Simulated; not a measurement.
# La2SiF2: a trial structure relaxed, part 2 of 2

Where does this trial cell of La2SiF2 go when cell and atoms are let free?

DFT PBE, scalar-relativistic, plane waves, PAW.

**4. Relaxation on the finer mesh**

The end of the coarse run is made exact in the group found at a tolerance of 0.06 Å and reduced to its primitive cell.

File input.yaml:

```yaml
crystal:
  lattice:
    - [3.7899486077, 0.0, 0.0]
    - [0.0, 3.7899486077, 0.0]
    - [0.0, 0.0, 7.063710333]
  atoms:
    - { symbol: La, position: [0.5, 0.5, 0.252539859] }
    - { symbol: La, position: [0.5, 0.5, 0.747460141] }
    - { symbol: Si, position: [0.0, 0.0, 0.0] }
    - { symbol: F, position: [0.0, 0.5, 0.5] }
    - { symbol: F, position: [0.5, 0.0, 0.5] }
basis:
  ecutwfc: 420
kpoints:
  mp_grid: { grid: [10, 10, 6] }
hamiltonian:
  xc: pbe
scf:
  occupations: { method: gaussian, width: 0.1 }
output:
  forces: true
  stress: true
  eigenvalues: true
  write_density: true
  write_potential: true
  elf: true
  volumetric_format: npy
relax:
  adjacent_minimum: "off"
  f_tol: 0.01
  max_steps: 80
  cell: { stress_tol: 0.05 }
```

Run with:

```bash
$ dft run input.yaml --threads 1 --pin off --max-ram 2560MiB --backend cpu --events-out ev --progress --plain --runs-dir out
```

Output:

```text
Warning: RAYON_NUM_THREADS=1 ignored (pool sized by the plan → 1); use --threads N
Engine: dft, aarch64-unknown-linux-gnu
Pseudopotentials: kind: paw
Pseudopotential: La, paw, valence charge 11, recommended cutoff 420 eV (normal), La.paw
Pseudopotential: Si, paw, valence charge 4, recommended cutoff 420 eV (normal), Si.paw
Pseudopotential: F, paw, valence charge 7, recommended cutoff 420 eV (normal), F.paw
Functional definition: PBE
  parameter kappa = 0.804
  parameter beta = 0.06672455060314922
  exchange = pbe_x(kappa = kappa, mu = beta*pi^2/3)
  correlation = pbe_c(beta = beta)
Crystal: 5 atoms, lattice volume = 101.461 Å³
Basis set: ecut = 420 eV, 1999 PW (Γ), exchange–correlation on 54×54×96 points (8 copies of the dense FFT grid, shifted against one another)
Bands: 25, of which v1, the nominal top of the filled ones, is band 20 counted from 1 (19 counted from 0)
Symmetry: 16 space group operations
Space group: P4/mmm (ITA 123), of the structure as read, at distance tolerance 4.7e-5 Å
k-points: 84 of 600
Non-local potential: La, projectors of the file, l = 0: 3, l = 1: 2, l = 2: 2, l = 3: 3
Non-local potential: Si, projectors of the file, l = 0: 2, l = 1: 2, l = 2: 2
Non-local potential: F, projectors of the file, l = 0: 2, l = 1: 2, l = 2: 1
PAW form: soft (Blöchl's): semilocal exchange-correlation on the pseudo side does not see the compensation charge
PAW one-centre angular grid: La, 590 points (default); XC on 64 Gauss nodes
PAW one-centre angular grid: Si, 110 points (default); XC on 64 Gauss nodes
PAW one-centre angular grid: F, 110 points (default); XC on 64 Gauss nodes
Initial density: superposition of atomic densities (neutral atoms: chi_scale 0, normalization atom), corrected by the library's trained network
Initial wavefunctions: pseudopotential atomic-orbital guess
Functional: x = pbe(κ = 0.804, μ = 0.2195149727645171), c = pbe(β = 0.06672455060314922)
SCF iter   1: F=—  HF=-14758.951722 eV  |F-HF|=—  |Δ(HF+E_count)|=         —  Δρ=4.20e-3  dr2=1.35e-2  ethr=1.77e-3  ⟨swp⟩=5.3  Hψ=9805  notcnv=0
preconditioner: auto → Kerker (q_TF=auto, 2.336 Å⁻¹)  [metal: Δε(μ)=0.008 eV  Ē_g=10.586 eV  σ=0.100 eV  W_gap=0.04  n_scr=16 (ndim 8)  ℏωp=20.9 eV  f_vac=0.006  D(μ)=2.62/eV (n_scr^D=16)]
SCF iter   2: F=—  HF=-14758.951070 eV  |F-HF|=—  |Δ(HF+E_count)|=   6.51e-4  Δρ=2.19e-3  dr2=3.92e-3  ethr=3.38e-5  ⟨swp⟩=3.8  Hψ=4985  notcnv=0  defer=37
SCF iter   3: F=—  HF=-14758.951286 eV  |F-HF|=—  |Δ(HF+E_count)|=   2.15e-4  Δρ=9.18e-4  dr2=8.61e-4  ethr=9.79e-6  ⟨swp⟩=2.6  Hψ=3407  notcnv=0  defer=37
SCF iter   4: F=—  HF=-14758.951231 eV  |F-HF|=—  |Δ(HF+E_count)|=   5.51e-5  Δρ=2.88e-4  dr2=9.40e-5  ethr=2.15e-6  ⟨swp⟩=2.0  Hψ=3368  notcnv=0  defer=37
SCF iter   5: F=—  HF=-14758.951340 eV  |F-HF|=—  |Δ(HF+E_count)|=   1.10e-4  Δρ=7.68e-5  dr2=7.80e-6  ethr=2.35e-7  ⟨swp⟩=2.4  Hψ=3367  notcnv=0  defer=37
SCF iter   6: F=—  HF=-14758.951344 eV  |F-HF|=—  |Δ(HF+E_count)|=   3.52e-6  Δρ=2.03e-5  dr2=6.06e-7  ethr=1.95e-8  ⟨swp⟩=2.2  Hψ=3406  notcnv=0  defer=37
SCF iter   7: F=-14758.951344 eV  HF=-14758.951344 eV  |F-HF|=1.13e-8  |Δ(HF+E_count)|=   4.34e-7  Δρ=5.66e-6  dr2=8.93e-8  ethr=2.50e-10  ⟨swp⟩=16.1  Hψ=17977  notcnv=0
SCF 1 converged in 7 iterations: F = -14758.951344 eV  dr2 = 8.93e-8
relax step   1: F+E_penalty+E_count = -14758.95134441 eV  Δ(F+E_penalty+E_count) = +0.000e0 eV  max|allowed force component| = 1.534e-1 eV/Å  Δτ_max = 0.0000 Å  P = +0.073 GPa  Ω = 101.461 Å³  (7 SCF iters, dr2 threshold 1.00e-7 eV, accepted)
Crystal: 5 atoms, lattice volume = 101.113 Å³
Basis set: ecut = 420 eV, 1983 PW (Γ), exchange–correlation on 54×54×96 points (8 copies of the dense FFT grid, shifted against one another)
Initial density: handed on by an earlier stage of this run
Initial wavefunctions: those handed on with the density
iter 1 solved again at ethr=3.53e-4 eV; its pass at ethr=3.10e-3 eV (dr2=1.41e-1 eV) is discarded
SCF iter   1: F=—  HF=-14758.968664 eV  |F-HF|=—  |Δ(HF+E_count)|=         —  Δρ=5.96e-3  dr2=1.43e-1  ethr=3.53e-4  ⟨swp⟩=1.1  Hψ=15534  notcnv=0
preconditioner: auto → Kerker (q_TF=auto, 2.338 Å⁻¹)  [metal: Δε(μ)=0.012 eV  Ē_g=10.512 eV  σ=0.100 eV  W_gap=0.07  n_scr=20 (ndim 8)  ℏωp=20.9 eV  f_vac=0.007  D(μ)=2.36/eV (n_scr^D=16)]
SCF iter   2: F=—  HF=-14758.951182 eV  |F-HF|=—  |Δ(HF+E_count)|=   1.75e-2  Δρ=3.21e-3  dr2=5.56e-2  ethr=3.53e-4  ⟨swp⟩=2.8  Hψ=2633  notcnv=0  defer=1
SCF iter   3: F=—  HF=-14758.940538 eV  |F-HF|=—  |Δ(HF+E_count)|=   1.06e-2  Δρ=1.19e-3  dr2=5.24e-3  ethr=1.39e-4  ⟨swp⟩=3.1  Hψ=3502  notcnv=0  defer=1
SCF iter   4: F=—  HF=-14758.939651 eV  |F-HF|=—  |Δ(HF+E_count)|=   8.87e-4  Δρ=1.23e-3  dr2=1.49e-3  ethr=1.31e-5  ⟨swp⟩=2.2  Hψ=3738  notcnv=0  defer=3
SCF iter   5: F=—  HF=-14758.939276 eV  |F-HF|=—  |Δ(HF+E_count)|=   3.75e-4  Δρ=3.48e-4  dr2=3.14e-4  ethr=3.74e-6  ⟨swp⟩=2.0  Hψ=3515  notcnv=0  defer=3
SCF iter   6: F=—  HF=-14758.939235 eV  |F-HF|=—  |Δ(HF+E_count)|=   4.04e-5  Δρ=1.17e-4  dr2=2.87e-5  ethr=7.84e-7  ⟨swp⟩=2.0  Hψ=2883  notcnv=0  defer=3
SCF iter   7: F=—  HF=-14758.939240 eV  |F-HF|=—  |Δ(HF+E_count)|=   4.16e-6  Δρ=3.72e-5  dr2=2.52e-6  ethr=7.17e-8  ⟨swp⟩=2.1  Hψ=3539  notcnv=0  defer=3
SCF iter   8: F=-14758.939241 eV  HF=-14758.939241 eV  |F-HF|=1.89e-7  |Δ(HF+E_count)|=   1.63e-6  Δρ=1.13e-5  dr2=2.37e-7  ethr=1.25e-9  ⟨swp⟩=16.1  Hψ=20030  notcnv=0
the search or the solves at the SCF's close seem to have found levels that the self-consistency loop had missed (the run counts 1). By its estimate they hold under 1e-12 electrons; where the run keeps them, the occupations were computed again with them
SCF 2 converged in 8 iterations: F = -14758.939241 eV  dr2 = 2.37e-7
  Residual-converged pass: ⟨swp⟩=1.0  Hψ=2438  notcnv=0  max |occ|·‖R‖ = 7.0e-9 eV (tolerance 1.0e-8 eV)  dr2=2.37e-7  dr2_onsite=1.05e-8  max |Δocc| = 3.7e-10
relax step   2: F+E_penalty+E_count = -14758.93924145 eV  Δ(F+E_penalty+E_count) = +1.210e-2 eV  max|allowed force component| = 4.325e-1 eV/Å  Δτ_max = 0.0450 Å  P = +0.074 GPa  Ω = 101.113 Å³  energy of the carried Pulay correction = +5.156e-4 eV  (8 SCF iters, dr2 threshold 5.00e-7 eV, rejected (line search))
iter 1 solved again at ethr=2.22e-4 eV; its pass at ethr=3.10e-3 eV (dr2=8.88e-2 eV) is discarded
SCF iter   1: F=—  HF=-14758.971231 eV  |F-HF|=—  |Δ(HF+E_count)|=         —  Δρ=4.56e-3  dr2=8.99e-2  ethr=2.22e-4  ⟨swp⟩=1.4  Hψ=15023  notcnv=0
preconditioner: auto → Kerker (q_TF=auto, 2.336 Å⁻¹)  [metal: Δε(μ)=0.003 eV  Ē_g=10.634 eV  σ=0.100 eV  W_gap=0.02  n_scr=16 (ndim 8)  ℏωp=20.9 eV  f_vac=0.003  D(μ)=2.68/eV (n_scr^D=16)]
SCF iter   2: F=—  HF=-14758.960530 eV  |F-HF|=—  |Δ(HF+E_count)|=   1.07e-2  Δρ=2.37e-3  dr2=3.28e-2  ethr=2.22e-4  ⟨swp⟩=2.4  Hψ=2449  notcnv=0
SCF iter   3: F=—  HF=-14758.954540 eV  |F-HF|=—  |Δ(HF+E_count)|=   5.99e-3  Δρ=8.39e-4  dr2=3.11e-3  ethr=8.19e-5  ⟨swp⟩=2.2  Hψ=2664  notcnv=0
SCF iter   4: F=—  HF=-14758.953993 eV  |F-HF|=—  |Δ(HF+E_count)|=   5.48e-4  Δρ=8.67e-4  dr2=7.69e-4  ethr=7.78e-6  ⟨swp⟩=2.1  Hψ=3139  notcnv=0
SCF iter   5: F=—  HF=-14758.953806 eV  |F-HF|=—  |Δ(HF+E_count)|=   1.87e-4  Δρ=2.99e-4  dr2=1.80e-4  ethr=1.92e-6  ⟨swp⟩=2.0  Hψ=3921  notcnv=0  defer=3
SCF iter   6: F=—  HF=-14758.953770 eV  |F-HF|=—  |Δ(HF+E_count)|=   3.56e-5  Δρ=9.12e-5  dr2=1.75e-5  ethr=4.49e-7  ⟨swp⟩=2.0  Hψ=2887  notcnv=0  defer=3
SCF iter   7: F=—  HF=-14758.953852 eV  |F-HF|=—  |Δ(HF+E_count)|=   8.16e-5  Δρ=2.90e-5  dr2=1.51e-6  ethr=4.38e-8  ⟨swp⟩=2.1  Hψ=3666  notcnv=0  defer=3
SCF iter   8: F=—  HF=-14758.953852 eV  |F-HF|=—  |Δ(HF+E_count)|=   7.14e-8  Δρ=9.30e-6  dr2=1.37e-7  ethr=3.77e-9  ⟨swp⟩=2.3  Hψ=3106  notcnv=0  defer=3
SCF iter   9: F=—  HF=-14758.953852 eV  |F-HF|=—  |Δ(HF+E_count)|=   1.77e-7  Δρ=2.38e-6  dr2=9.78e-9  ethr=3.42e-10  ⟨swp⟩=2.1  Hψ=3645  notcnv=0  defer=3
SCF iter  10: F=—  HF=-14758.953852 eV  |F-HF|=—  |Δ(HF+E_count)|=   9.56e-9  Δρ=6.68e-7  dr2=6.96e-10  ethr=2.44e-11  ⟨swp⟩=2.4  Hψ=3622  notcnv=0  defer=3
SCF iter  11: F=—  HF=-14758.953852 eV  |F-HF|=—  |Δ(HF+E_count)|=  5.26e-10  Δρ=2.11e-7  dr2=7.20e-11  ethr=1.74e-12  ⟨swp⟩=2.2  Hψ=3159  notcnv=0  defer=3
SCF iter  12: F=-14758.953852 eV  HF=-14758.953852 eV  |F-HF|=5.46e-12  |Δ(HF+E_count)|=  1.09e-11  Δρ=5.97e-8  dr2=4.06e-12  ethr=1.00e-12  ⟨swp⟩=11.4  Hψ=14209  notcnv=0
the search or the solves at the SCF's close seem to have found levels that the self-consistency loop had missed (the run counts 1). By its estimate they hold under 1e-12 electrons; where the run keeps them, the occupations were computed again with them
SCF 3 converged in 12 iterations: F = -14758.953852 eV  dr2 = 4.06e-12
relax step   3: F+E_penalty+E_count = -14758.95385201 eV  Δ(F+E_penalty+E_count) = -2.508e-3 eV  max|allowed force component| = 2.953e-3 eV/Å  Δτ_max = 0.0122 Å  P = +0.026 GPa  Ω = 101.461 Å³  energy of the carried Pulay correction = +3.909e-7 eV  (12 SCF iters, accepted)
Crystal: 5 atoms, lattice volume = 101.470 Å³
iter 1 solved again at ethr=1.93e-8 eV; its pass at ethr=3.10e-3 eV (dr2=7.72e-6 eV) is discarded
SCF iter   1: F=—  HF=-14758.953775 eV  |F-HF|=—  |Δ(HF+E_count)|=         —  Δρ=6.74e-5  dr2=7.74e-6  ethr=1.93e-8  ⟨swp⟩=3.9  Hψ=15159  notcnv=0
preconditioner: auto → Kerker (q_TF=auto, 2.336 Å⁻¹)  [metal: Δε(μ)=0.010 eV  Ē_g=10.619 eV  σ=0.100 eV  W_gap=0.06  n_scr=16 (ndim 8)  ℏωp=20.9 eV  f_vac=0.004  D(μ)=2.63/eV (n_scr^D=16)]
SCF iter   2: F=—  HF=-14758.953857 eV  |F-HF|=—  |Δ(HF+E_count)|=   8.17e-5  Δρ=3.98e-5  dr2=3.02e-6  ethr=1.93e-8  ⟨swp⟩=1.0  Hψ=2156  notcnv=0
SCF iter   3: F=—  HF=-14758.953856 eV  |F-HF|=—  |Δ(HF+E_count)|=   6.39e-7  Δρ=2.00e-5  dr2=4.80e-7  ethr=7.56e-9  ⟨swp⟩=2.6  Hψ=3531  notcnv=0
SCF iter   4: F=—  HF=-14758.953856 eV  |F-HF|=—  |Δ(HF+E_count)|=   9.87e-8  Δρ=6.28e-6  dr2=8.02e-8  ethr=1.20e-9  ⟨swp⟩=2.0  Hψ=3395  notcnv=0
SCF iter   5: F=-14758.953856 eV  HF=-14758.953856 eV  |F-HF|=5.33e-9  |Δ(HF+E_count)|=   1.22e-8  Δρ=1.97e-6  dr2=1.21e-8  ethr=5.41e-11  ⟨swp⟩=8.9  Hψ=13867  notcnv=0
SCF 4 converged in 5 iterations: F = -14758.953856 eV  dr2 = 1.21e-8
relax step   4: F+E_penalty+E_count = -14758.95385615 eV  Δ(F+E_penalty+E_count) = -4.138e-6 eV  max|allowed force component| = 2.425e-3 eV/Å  Δτ_max = 0.0000 Å  P = +0.009 GPa  Ω = 101.470 Å³  energy of the carried Pulay correction = -1.312e-5 eV  (5 SCF iters, dr2 threshold 2.16e-8 eV, accepted)
Initial wavefunctions: pseudopotential atomic-orbital guess (no wavefunctions were taken with the density)
iter 1 solved again at ethr=5.47e-8 eV; its pass at ethr=3.10e-3 eV (dr2=2.19e-5 eV) is discarded
SCF iter   1: F=—  HF=-14758.953872 eV  |F-HF|=—  |Δ(HF+E_count)|=         —  Δρ=2.20e-5  dr2=6.89e-8  ethr=5.47e-8  ⟨swp⟩=6.2  Hψ=17652  notcnv=0
preconditioner: auto → Kerker (q_TF=auto, 2.336 Å⁻¹)  [metal: Δε(μ)=0.011 eV  Ē_g=10.618 eV  σ=0.100 eV  W_gap=0.06  n_scr=16 (ndim 8)  ℏωp=20.9 eV  f_vac=0.004  D(μ)=2.63/eV (n_scr^D=16)]
SCF iter   2: F=—  HF=-14758.953954 eV  |F-HF|=—  |Δ(HF+E_count)|=   8.25e-5  Δρ=1.14e-5  dr2=2.09e-8  ethr=1.72e-10  ⟨swp⟩=2.4  Hψ=3913  notcnv=0
SCF iter   3: F=—  HF=-14758.953954 eV  |F-HF|=—  |Δ(HF+E_count)|=   6.31e-8  Δρ=1.56e-6  dr2=3.05e-9  ethr=5.22e-11  ⟨swp⟩=2.0  Hψ=3434  notcnv=0
SCF iter   4: F=—  HF=-14758.953954 eV  |F-HF|=—  |Δ(HF+E_count)|=  1.98e-10  Δρ=7.06e-7  dr2=1.12e-9  ethr=7.63e-12  ⟨swp⟩=2.0  Hψ=3233  notcnv=0
SCF iter   5: F=—  HF=-14758.953954 eV  |F-HF|=—  |Δ(HF+E_count)|=  3.64e-11  Δρ=5.79e-7  dr2=5.75e-10  ethr=2.80e-12  ⟨swp⟩=2.0  Hψ=3447  notcnv=0
SCF iter   6: F=—  HF=-14758.953954 eV  |F-HF|=—  |Δ(HF+E_count)|=  9.09e-11  Δρ=2.81e-7  dr2=5.00e-11  ethr=1.44e-12  ⟨swp⟩=2.0  Hψ=2898  notcnv=0
SCF iter   7: F=-14758.953954 eV  HF=-14758.953954 eV  |F-HF|=3.64e-12  |Δ(HF+E_count)|=  2.36e-11  Δρ=1.09e-7  dr2=6.30e-12  ethr=1.00e-12  ⟨swp⟩=7.0  Hψ=10073  notcnv=0
SCF 5 converged in 7 iterations: F = -14758.953954 eV  dr2 = 6.30e-12
relax step   5: F+E_penalty+E_count = -14758.95395430 eV  Δ(F+E_penalty+E_count) = -9.815e-5 eV  max|allowed force component| = 2.277e-3 eV/Å  Δτ_max = 0.0000 Å  P = +0.010 GPa  Ω = 101.470 Å³  stress off target by 3.00e-2 GPa  SCF on the basis re-selected at this cell (its energy is not comparable with the rows above)  (7 SCF iters)
basis re-selected at this cell: Δ(F+E_penalty+E_count) = -9.815e-5 eV, ΔP = +0.001 GPa vs the last step (what re-selecting the basis moved, of the pressure what is left beyond the Pulay correction that the steps carried, after the strain that the cell walked since its last selection, with what the two solves' SCF thresholds leave and, on support functions, any second-order correction that the steps lacked; it is no measure of the basis error at this ecutwfc). This SCF's stress stands 3.00e-2 GPa from its target on what of the cell is left free (relax.cell.stress_tol is 5.00e-2 GPa) and its largest allowed force component is 2.28e-3 eV/Å (relax.f_tol is 1.00e-2 eV/Å): within both
SCF converged after 7 iterations
Free energy (F): -14758.953954 eV
Harris-Foulkes:  -14758.953954 eV  (|F-HF|=3.64e-12)
Internal energy: -14758.940810 eV  (E = F + TS)
E sigma→0 (E₀):  -14758.947382 eV
Entropy (-TS):   -0.013144 eV (-2.629 meV/atom)
Fermi energy:    10.748617 eV
--- Per-component energies (eV) ---
  E_band       = -105.812259
  E_kinetic    = 835.610045
  E_local      = -2207.070361  (includes V_loc(G=0)·N_el)
  E_nonlocal   = 366.032387
  E_hartree    = 854.746777
  E_xc         = -493.437292
  E_vxc        = -546.384539  (∫ρ·V_xc dr)
  E_paw        = -11748.074819  (= ΣΔE_a)
  E_vpaw       = -263.497392  (= ΣTr[D̂ρ^β])
  E_aug_tail   = 0.004116  (compensation charges beyond the density's cutoff)
  E_ewald      = -2366.751662
  E_smearing   = -0.013144  (= −TS)
  E_closure    = -0.000000  (closes the sum)
  Σ components = -14758.953954   (vs F -14758.953954, Δ=0.00e0)
--- Forces (eV/Å), atoms counted from 1 ---
  atom   1  La     0.00000000     0.00000000     0.00227672
  atom   2  La     0.00000000     0.00000000    -0.00227672
  atom   3  Si     0.00000000     0.00000000     0.00000000
  atom   4  F      0.00000000    -0.00000000     0.00000000
  atom   5  F      0.00000000    -0.00000000     0.00000000
  max |Σ_I F_I| component: 4.34e-19 eV/Å
--- Stress (GPa, compression-positive) ---
        0.030001       0.000000       0.000000
        0.000000       0.030001       0.000000
        0.000000       0.000000      -0.029880
  P = ⅓ Tr σ = 0.0100 GPa (0.100 kbar)
--- Band table (eV; the first three rows and the last of 84) ---
  k-point 0: bands = ["-22.5193", "-22.3354", "-14.6218", "-13.9595", "-6.4409", "-5.9418", "-5.9418", "-5.7105", "-5.7067", "-5.7067", "3.3703", "3.3703", "3.4333", "3.7280", "3.7427", "5.2847", "5.2847", "8.7906", "9.6492", "10.2651", "10.9469", "10.9469", "11.8785", "12.1283", "12.3557"]
  k-point 1: bands = ["-22.5087", "-22.3469", "-14.6188", "-13.9595", "-6.4295", "-5.9290", "-5.9290", "-5.7312", "-5.7206", "-5.7206", "3.2035", "3.3784", "3.3784", "3.7261", "4.0227", "5.2853", "5.2853", "8.6030", "9.9157", "10.3442", "10.9056", "10.9056", "11.7588", "12.1035", "12.3502"]
  k-point 2: bands = ["-22.4808", "-22.3763", "-14.6126", "-13.9595", "-6.4044", "-5.8963", "-5.8963", "-5.7750", "-5.7557", "-5.7557", "2.9804", "3.3949", "3.3949", "3.7224", "4.3539", "5.2869", "5.2869", "8.3012", "10.5024", "10.5528", "10.8249", "10.8249", "11.4779", "11.9467", "12.3455"]
  k-point 83: bands = ["-22.2992", "-22.2812", "-14.3723", "-14.3723", "-6.4714", "-6.4714", "-6.3751", "-6.0892", "-6.0531", "-6.0531", "3.2099", "3.5381", "4.0404", "4.0404", "4.3719", "4.8678", "5.8298", "8.4319", "8.4319", "8.8205", "11.9235", "11.9457", "12.1429", "12.1429", "12.3154"]
--- Relaxed structure (4 steps of the walk, 3 accepted, 1 SCFs on fresh bases) ---
  F+E_penalty+E_count = -14758.95395430 eV   max|allowed force component| = 2.277e-3 eV/Å   (the final SCF, on the basis selected at the relaxed cell)
  cell:  # Å, volume = 101.4700 Å³
    - [3.7981038518024755, -1.467163706289847e-34, 0.0]
    - [-1.3693527925371903e-34, 3.7981038518024755, 0.0]
    - [0.0, 0.0, 7.034023739526947]
  atoms:
    - { symbol: La, position: [0.5, 0.5, 0.25080861652223385] }
    - { symbol: La, position: [0.5, 0.5, 0.7491913834777659] }
    - { symbol: Si, position: [3.9700611401315104e-38, -4.5283509879625e-37, 0.0] }
    - { symbol: F, position: [-2.2927103084259497e-36, 0.5, 0.4999999999999999] }
    - { symbol: F, position: [0.5, -8.684508744037795e-38, 0.4999999999999999] }
```

Run time: 74 s. Hardware: 1 thread of Arm Neoverse V2, shared host; peak memory 0.49 GiB.

Relaxation path:

| step | energy from step 1 (eV/cell) | largest force component (eV/Å) | pressure (GPa) | volume (Å³) |
| --- | --- | --- | --- | --- |
| 1 | 0.0000 | 0.1534 | 0.07 | 101.46 |
| 2 | 0.0121 | 0.4325 | 0.07 | 101.11 |
| 3 | -0.0025 | 0.0030 | 0.03 | 101.46 |
| 4 | -0.0025 | 0.0024 | 0.01 | 101.47 |
| 5 | -0.0026 | 0.0023 | 0.01 | 101.47 |

Step 1 is the start. Step 5 repeats the geometry before it on a plane-wave basis chosen anew for that cell, so its energy need not be comparable with the rows above. Step 2 was tried and not accepted.

|  | before | after | change |
| --- | --- | --- | --- |
| a (Å) | 3.790 | 3.798 | +0.2 % |
| b (Å) | 3.790 | 3.798 | +0.2 % |
| c (Å) | 7.064 | 7.034 | -0.4 % |
| volume (Å³/atom) | 20.29 | 20.29 | 0.0 % |
| shortest distance (Å) | 2.578 | 2.584 | +0.2 % |
| space group (0.01 Å) | P4/mmm | P4/mmm | same |

Forces and stress were held to the start's 16 operations: a distortion of lower symmetry was not tested.

Density in a lattice plane of the grid's cell (edges 3.80 and 7.03 Å, at 0.500 of the third edge), which holds La and F.

Values in e/Å³, 12 rows by 6 columns:
```
 0.11  0.11  0.21  0.39  0.21  0.11
 0.08  0.18  1.12  1.72  1.12  0.18
 0.06  0.27  1.61  1.40  1.61  0.27
 0.14  0.20  1.16  1.70  1.16  0.20
 2.10  0.54  0.24  0.41  0.24  0.54
13.42  1.74  0.13  0.09  0.13  1.74
 2.10  0.54  0.24  0.41  0.24  0.54
 0.14  0.20  1.16  1.70  1.16  0.20
 0.06  0.27  1.61  1.40  1.61  0.27
 0.08  0.18  1.12  1.72  1.12  0.18
 0.11  0.11  0.21  0.39  0.21  0.11
 0.12  0.11  0.09  0.09  0.09  0.11
```
Columns run along the first of these edges and rows up along the second, over one cell in 6 and 12 even steps from the bottom left corner. Atoms in the plane (fractional): La at (0.50, 0.25), La at (0.50, 0.75), F at (1.00, 0.50).

ELF in the same plane.

Ten even steps from ' ' (0.01) to '@' (0.83):
```
====::..............::==
--::....==##%%##==....::
......++@@@@@@@@@@++....
    ::%%@@**==**@@%%::  
    ==@@@@::  ::@@@@==  
    ::@@@@**--**@@@@::  
==::..==@@@@@@@@@@==..::
@@%%==..==##%%##==..==%%
%%@@%%--  ..::..  --%%@@
++%%@@++..      ..++@@%%
%%@@%%--  ..::..  --%%@@
@@%%==..==##%%##==..==%%
==::..==@@@@@@@@@@==..::
    ::@@@@**--**@@@@::  
    ==@@@@::  ::@@@@==  
    ::%%@@**==**@@%%::  
......++@@@@@@@@@@++....
--::....==##%%##==....::
====::..............::==
++++--::..      ..::--++
```
Columns run along the first of these edges and rows up along the second, over one cell in 12 and 20 even steps from the bottom left corner. Atoms in the plane (fractional): La at (0.50, 0.25), La at (0.50, 0.75), F at (1.00, 0.50).

Both are smooth fields of the valence electrons: close to the nuclei they are not physical.

Outside the cores ELF peaks at 0.85 beside Si, off the lines to its neighbours, 1.2 Å from Si; 0.82 in the shell around F, 0.6 Å from F.

**5. Outcome**

What follows sums up all 2 parts. Changes of volume or cell count from the first structure of part 1.

```
                                                              quantity                                                                      value
                                symmetry at the end (tolerance 0.05 Å)                                               space group P4/mmm (No. 123)
                                                     conventional cell  a = 3.798 Å, b = 3.798 Å, c = 7.034 Å, α = 90.00°, β = 90.00°, γ = 90.00°
                                                                volume                                                              20.29 Å³/atom
energy over the elements (uncorrected; H, N, O, F and Cl as molecules)                                                              -2.35 eV/atom
                                                       gap on the mesh                                                               none (metal)
```

In words: The space group P4/mmm (No. 123) is kept, and the volume per atom shrinks by 7.7 % from the first guess. A negative formation energy is needed for stability but isn't enough; other structures and compounds were not set against it here. No finished test with a distortion of lower symmetry is shown, so the end may be a saddle point. Spin-orbit coupling is left out for La.
